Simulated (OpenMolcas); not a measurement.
**Si2H4OF2 (SMILES O[SiH](F)[SiH2]F): a chain of runs**

Wanted: the energy (HF/ANO-R0), then the energy (CASSCF(2,2)/ANO-R1), then the energy along one coordinate (CASPT2(2,2)/ANO-R1), then the energy along one coordinate (SC-NEVPT2(2,2)/ANO-R1), then the energy along one coordinate (MC-PDFT[tPBE](2,2)/ANO-R1) of Si2H4OF2. 

The calculation is run with OpenMolcas 26.06.

## 1. The molecule

Si2H4OF2: 9 atoms, total charge 0, spin state singlet. SMILES: `O[SiH](F)[SiH2]F`. The coordinates come from a PBE0-D4/def2-TZVP relaxation. This is one conformer, not always the lowest.

Bond lengths: O1–Si2 1.634 Å, Si2–F3 1.601 Å, Si2–Si4 2.358 Å, Si4–F5 1.612 Å, O1–H6 0.959 Å, Si2–H7 1.480 Å, Si4–H8 1.485 Å, Si4–H9 1.487 Å. Some angles: O1–Si2–F3 110.8°, O1–Si2–Si4 109.5°, F3–Si2–Si4 107.8°, Si2–Si4–F5 106.0°, O1–Si2–H7 106.2°, F3–Si2–H7 107.1°, Si4–Si2–H7 115.4°, Si2–O1–H6 118.4°, Si2–Si4–H8 114.0°, Si2–Si4–H9 111.6°.

## 2. A single-point energy at HF/ANO-R0 (sfX2C) (run 1)

Contents of struct.xyz:

```xyz
9

O      0.844300     1.766700    -0.485000
Si     0.969400     0.137800    -0.453100
F      0.986700    -0.459700    -1.938500
Si    -0.894000    -0.772400     0.668300
F     -2.133900     0.202600     0.333800
H     -0.014200     2.154900    -0.665100
H      2.284600    -0.163900     0.153800
H     -1.253000    -2.143900     0.226600
H     -0.701500    -0.768300     2.142300
```

Contents of step1.input:

```
&gateway
 coord=struct.xyz
 basis=ANO-R0
 group=NoSym

&seward

&scf
 prorbitals=0

&localisation
 occupied
 freeze
 pipek-mezey

&localisation
 fileorb=$Project.LocOrb
 virtual
 pipek-mezey
```

Launch:

```console
$ export MOLCAS_MEM=1860
$ pymolcas step1.input > step1.log
```

Output:

```text
--- Start Module: gateway ---
[...]
--- Stop Module: gateway /rc=_RC_ALL_IS_WELL_ ---
[...]
      Basis functions           37
[...]
       Convergence after  12 Iterations
[...]
::    Total SCF energy                               -854.5735892657
[...]
      Total spin, S                                     0.0000000000
[...]
      Total electronic charge=   58.000000
      Total            charge=   -0.000000
[...]
      Dipole Moment (debye):
      Origin of the operator (angstrom)=   -0.0514    0.0412   -0.2663
                   X= -1.0411E+00               Y=  1.7795E+00               Z= -1.2240E+00           Total=  2.3976E+00
      Quadrupole Moment (debye*angstrom):
[...]
--- Start Module: localisation ---
[...]
--- Stop Module: localisation /rc=_RC_ALL_IS_WELL_ ---
--- Start Module: localisation ---
[...]
--- Stop Module: localisation /rc=_RC_ALL_IS_WELL_ ---
[...]
```

Wall time 2.5 s (1 thread of AMD EPYC 9R45 (Zen 5), shared host); peak memory 0.41 GiB.

## 3. The energy at CASSCF(2,2)/ANO-R1 (sfX2C, RICD fitting) (run 2)

struct.xyz is that of step 2.

Contents of step2.inp:

```
&GATEWAY
 Coord=struct.xyz
 Basis=ANO-R0
 Group=NoSym

&SEWARD

&RASSCF
 FileOrb=$CurrDir/step1.LocOrb
 Alter=2
 1 22 29
 1 30 36
 Spin=1
 Nactel=2 0 0
 Inactive=28
 Ras2=2
 OrbListing=Nothing
>>> COPY $Project.RunFile RUNFIL1
>>> COPY $Project.RasOrb INPORB

&GATEWAY
 Coord=struct.xyz
 Basis=ANO-R1
 Group=NoSym
 RICD

&SEWARD
>>> COPY $Project.RunFile RUNFIL2

&EXPBAS

&RASSCF
 FileOrb=$Project.ExpOrb
 Spin=1
 Nactel=2 0 0
 Inactive=28
 Ras2=2
 OrbListing=Nothing
 OrbAppear=Compact
```

Launch:

```console
$ export MOLCAS_MEM=1860
$ pymolcas step2.inp > step2.log
```

Output:

```text
--- Start Module: gateway ---
[...]
--- Stop Module: gateway /rc=_RC_ALL_IS_WELL_ ---
[...]
      Basis functions           37
[...]
      Number of active orbitals                  2
[...]
      Spin quantum number                      0.0
[...]
      Active orbitals                            2
[...]
      Number of CSFs                             3
[...]
      Number of root(s) required                 1
[...]
      Convergence after 12 iterations
[...]
      printout of CI-coefficients larger than  0.05 for root  1
      energy=    -854.590723
      conf/sym  11     Coeff  Weight
             1  20   0.99327 0.98658
             3  02  -0.11584 0.01342
      Natural orbitals and occupation numbers for root  1
      sym 1:   1.973160   0.026840
      ************************************************************************************************************************
      *                                                    Final results                                                     *
[...]
::    RASSCF root number  1 Total energy:   -854.59072314
[...]
      Basis functions           98
[...]
--- Start Module: expbas ---
[...]
--- Stop Module: expbas /rc=_RC_ALL_IS_WELL_ ---
--- Start Module: rasscf ---
[...]
      Convergence after 23 iterations
[...]
      Natural orbitals and occupation numbers for root  1
      sym 1:   1.987343   0.012657
      ************************************************************************************************************************
      *                                                    Final results                                                     *
[...]
::    RASSCF root number  1 Total energy:   -855.66305031
[...]
      Total electronic charge=   58.000000
      Total            charge=   -0.000000
[...]
      Dipole Moment (debye):
      Origin of the operator (angstrom)=   -0.0514    0.0412   -0.2663
                   X= -9.3759E-02               Y= -5.9526E-01               Z=  1.2926E+00           Total=  1.4262E+00
      Quadrupole Moment (debye*angstrom):
[...]
--- Stop Module: rasscf /rc=_RC_ALL_IS_WELL_ ---
[...]
```

It took 9.9 s on 1 thread of AMD EPYC 9R45 (Zen 5), shared host; peak memory 0.41 GiB.

## 4. An energy scan at CASPT2(2,2)/ANO-R1 (sfX2C, RICD fitting, ipea shift 0.25 Eh, pt2 variant SS) (run 3)

Contents of step3.input:

```
>>> COPY $CurrDir/step2.RasOrb $Project.RasOrb
>>> ForEach K in (1, 2, 3, 4, 5, 6, 7, 8, 9)
&GATEWAY
Coord
$CurrDir/point$K.xyz
Basis
ANO-R1
Group
NoSym
RICD
&SEWARD
&RASSCF
FileOrb
$Project.RasOrb
Spin
1
Nactel
2 0 0
Inactive
28
Ras2
2
OrbListing
Nothing
OrbAppear
Compact
&CASPT2
Imaginary
0.2
Frozen
13
>>> EndDo
```

Launch:

```console
$ export MOLCAS_MEM=1860
$ pymolcas step3.input > step3.log
```

Output:

```text
[...]
      Basis functions           98
[...]
      Number of active orbitals                  2
[...]
      Spin quantum number                      0.0
[...]
      Active orbitals                            2
[...]
      Number of CSFs                             3
[...]
      Number of root(s) required                 1
[...]
      Convergence after 42 iterations
[...]
      Natural orbitals and occupation numbers for root  1
      sym 1:   1.990778   0.009222
      ************************************************************************************************************************
      *                                                    Final results                                                     *
[...]
::    RASSCF root number  1 Total energy:   -855.63934307
[...]
::    CASPT2 Root  1     Total energy:   -856.37963295
[...]
      Convergence after 23 iterations
[...]
      Natural orbitals and occupation numbers for root  1
      sym 1:   1.987350   0.012650
      ************************************************************************************************************************
      *                                                    Final results                                                     *
[...]
      Convergence after 17 iterations
[...]
      Natural orbitals and occupation numbers for root  1
      sym 1:   1.767504   0.232496
      ************************************************************************************************************************
      *                                                    Final results                                                     *
[...]
      Convergence after 13 iterations
[...]
      Natural orbitals and occupation numbers for root  1
      sym 1:   1.466703   0.533297
      ************************************************************************************************************************
      *                                                    Final results                                                     *
[...]
      Convergence after 19 iterations
[...]
      Natural orbitals and occupation numbers for root  1
      sym 1:   1.187295   0.812705
      ************************************************************************************************************************
      *                                                    Final results                                                     *
[...]
::    RASSCF root number  1 Total energy:   -855.46769355
[...]
::    CASPT2 Root  1     Total energy:   -856.16340614
[...]
      Convergence after  9 iterations
[...]
::    RASSCF root number  1 Total energy:   -855.46587789
[...]
::    CASPT2 Root  1     Total energy:   -856.16013450
[...]
```

Run time: 68 s. Hardware: 1 thread of AMD EPYC 9R45 (Zen 5), shared host; peak memory 0.089 GiB.

The scan, from its lowest point:

| F3–Si2 (Å) | energy (kJ/mol) |
| --- | --- |
| 1.441 | 57.5 |
| 1.601 | 0.0 |
| 1.761 | 38.9 |
| 2.001 | 158.0 |
| 2.322 | 324.2 |
| 2.722 | 481.8 |
| 3.202 | 585.0 |
| 3.843 | 625.2 |
| 4.803 | 633.8 |

## 5. An energy scan at SC-NEVPT2(2,2)/ANO-R1 (sfX2C, RICD fitting, pt2 variant SC-NEVPT2) (run 4)

Contents of step4.input:

```
* F2H4OSi2 NEVPT2
>>> EXPORT MOLCAS_PRINT=2
>>> COPY $CurrDir/step2.RasOrb $Project.RasOrb
>>> ForEach K in (1, 2, 3, 4, 5, 6, 7, 8, 9)
&GATEWAY
Coord = $CurrDir/point$K.xyz
Basis = ANO-R1
Group = NoSym
RICD
&SEWARD
&RASSCF
FileOrb = $Project.RasOrb
Spin = 1
Nactel = 2 0 0
Inactive = 28
Ras2 = 2
OrbListing = Nothing
OrbAppear = Compact
&CASPT2
SC-NEVPT2
Frozen = 13
>>> EndDo
```

Launch:

```console
$ export MOLCAS_MEM=1860
$ pymolcas step4.input > step4.log
```

Output:

```text
[...]
      Basis functions           98
[...]
      Number of active orbitals                  2
[...]
      Spin quantum number                      0.0
[...]
      Active orbitals                            2
[...]
      Number of CSFs                             3
[...]
      Number of root(s) required                 1
[...]
      Convergence after 42 iterations
[...]
      printout of CI-coefficients larger than  0.05 for root  1
      energy=    -855.639343
      conf/sym  11     Coeff  Weight
             1  20   0.99769 0.99539
             3  02  -0.06791 0.00461
      Natural orbitals and occupation numbers for root  1
      sym 1:   1.990778   0.009222
      ************************************************************************************************************************
      *                                                    Final results                                                     *
[...]
::    RASSCF root number  1 Total energy:   -855.63934307
[...]
      E2 (Variational):          -0.7375789900
[...]
::    SC-NEVPT2 Root  1     Total energy:   -856.37682153
[...]
      Convergence after 23 iterations
[...]
      Natural orbitals and occupation numbers for root  1
      sym 1:   1.987350   0.012650
      ************************************************************************************************************************
      *                                                    Final results                                                     *
[...]
      Convergence after 17 iterations
[...]
      Natural orbitals and occupation numbers for root  1
      sym 1:   1.767504   0.232496
      ************************************************************************************************************************
      *                                                    Final results                                                     *
[...]
      Convergence after 13 iterations
[...]
      Natural orbitals and occupation numbers for root  1
      sym 1:   1.466703   0.533297
      ************************************************************************************************************************
      *                                                    Final results                                                     *
[...]
      Convergence after 19 iterations
[...]
::    RASSCF root number  1 Total energy:   -855.46769355
[...]
::    SC-NEVPT2 Root  1     Total energy:   -856.15927767
[...]
      Convergence after  9 iterations
[...]
::    RASSCF root number  1 Total energy:   -855.46587789
[...]
      E2 (Variational):          -0.6903587624
[...]
      Reference weight:           0.83784
[...]
::    SC-NEVPT2 Root  1     Total energy:   -856.15623665
[...]
```

Wall time 65 s (1 thread of AMD EPYC 9R45 (Zen 5), shared host); peak memory 0.089 GiB.

The scan, from its lowest point:

| F3–Si2 (Å) | energy (kJ/mol) |
| --- | --- |
| 1.441 | 60.8 |
| 1.601 | 0.0 |
| 1.761 | 34.2 |
| 2.001 | 149.0 |
| 2.322 | 316.5 |
| 2.722 | 483.4 |
| 3.202 | 592.4 |
| 3.843 | 631.9 |
| 4.803 | 639.9 |

## 6. An energy scan at MC-PDFT[tPBE](2,2)/ANO-R1 (sfX2C, RICD fitting) (run 5)

Contents of step5.inp:

```
>>> EXPORT MOLCAS_PRINT=2
>>> COPY $CurrDir/step2.RasOrb $Project.RasOrb
>>> ForEach K in (1, 2, 3, 4, 5, 6, 7, 8, 9)

&GATEWAY
  Coord
  $CurrDir/point$K.xyz
  Basis
  ANO-R1
  Group
  NoSym
  RICD

&SEWARD

&RASSCF
  FileOrb
  $Project.RasOrb
  Spin
  1
  Nactel
  2 0 0
  Inactive
  28
  Ras2
  2
  OrbListing
  Nothing
  OrbAppear
  Compact

&MCPDFT
  KSDFT
  T:PBE
>>> EndDo
```

Launch:

```console
$ export MOLCAS_MEM=1860
$ pymolcas step5.inp > step5.log
```

Output:

```text
--- Start Module: gateway ---
[...]
      Basis functions           98
[...]
      Number of active orbitals                  2
[...]
      Spin quantum number                      0.0
[...]
      Active orbitals                            2
[...]
      Number of CSFs                             3
[...]
      Number of root(s) required                 1
[...]
      Convergence after 42 iterations
[...]
      printout of CI-coefficients larger than  0.05 for root  1
      energy=    -855.639343
      conf/sym  11     Coeff  Weight
             1  20   0.99769 0.99539
             3  02  -0.06791 0.00461
      Natural orbitals and occupation numbers for root  1
      sym 1:   1.990778   0.009222
      ************************************************************************************************************************
      *                                                    Final results                                                     *
[...]
::    RASSCF root number  1 Total energy:   -855.63934307
[...]
::    MCPDFT root number  1 Total energy:   -857.36522299
[...]
      Convergence after 23 iterations
[...]
      Natural orbitals and occupation numbers for root  1
      sym 1:   1.987350   0.012650
      ************************************************************************************************************************
      *                                                    Final results                                                     *
[...]
      Convergence after 17 iterations
[...]
      Natural orbitals and occupation numbers for root  1
      sym 1:   1.767504   0.232496
      ************************************************************************************************************************
      *                                                    Final results                                                     *
[...]
      Convergence after 13 iterations
[...]
      Natural orbitals and occupation numbers for root  1
      sym 1:   1.466703   0.533297
      ************************************************************************************************************************
      *                                                    Final results                                                     *
[...]
      Convergence after 19 iterations
[...]
::    RASSCF root number  1 Total energy:   -855.46769355
[...]
::    MCPDFT root number  1 Total energy:   -857.14996520
[...]
      Convergence after  9 iterations
[...]
::    RASSCF root number  1 Total energy:   -855.46587789
[...]
      Total electronic charge=   58.000000
      Total            charge=   -0.000000
[...]
::    MCPDFT root number  1 Total energy:   -857.14540041
[...]
```

Wall time 70 s (1 thread of AMD EPYC 9R45 (Zen 5), shared host); peak memory 0.089 GiB.

The scan, from its lowest point:

| F3–Si2 (Å) | energy (kJ/mol) |
| --- | --- |
| 1.441 | 65.2 |
| 1.601 | 0.0 |
| 1.761 | 27.0 |
| 2.001 | 128.3 |
| 2.322 | 276.7 |
| 2.722 | 434.4 |
| 3.202 | 569.9 |
| 3.843 | 630.4 |
| 4.803 | 642.4 |

## 7. Summary of results

```
                                                   quantity          value
                             run 1, HF/ANO-R0: total energy  -854.57359 Eh
                            run 1, HF/ANO-R0: dipole moment         2.40 D
                              run 1, HF/ANO-R0: HOMO energy      -10.83 eV
                              run 1, HF/ANO-R0: LUMO energy        2.92 eV
                            run 1, HF/ANO-R0: HOMO–LUMO gap       13.75 eV
                    run 2, CASSCF(2,2)/ANO-R1: total energy  -855.66305 Eh
  run 2, CASSCF(2,2)/ANO-R1: dipole moment (CASSCF density)         1.43 D
       run 3, CASPT2(2,2)/ANO-R1: lowest energy of the scan  -856.40154 Eh
    run 4, SC-NEVPT2(2,2)/ANO-R1: lowest energy of the scan  -856.39997 Eh
run 5, MC-PDFT[tPBE](2,2)/ANO-R1: lowest energy of the scan  -857.39007 Eh
```
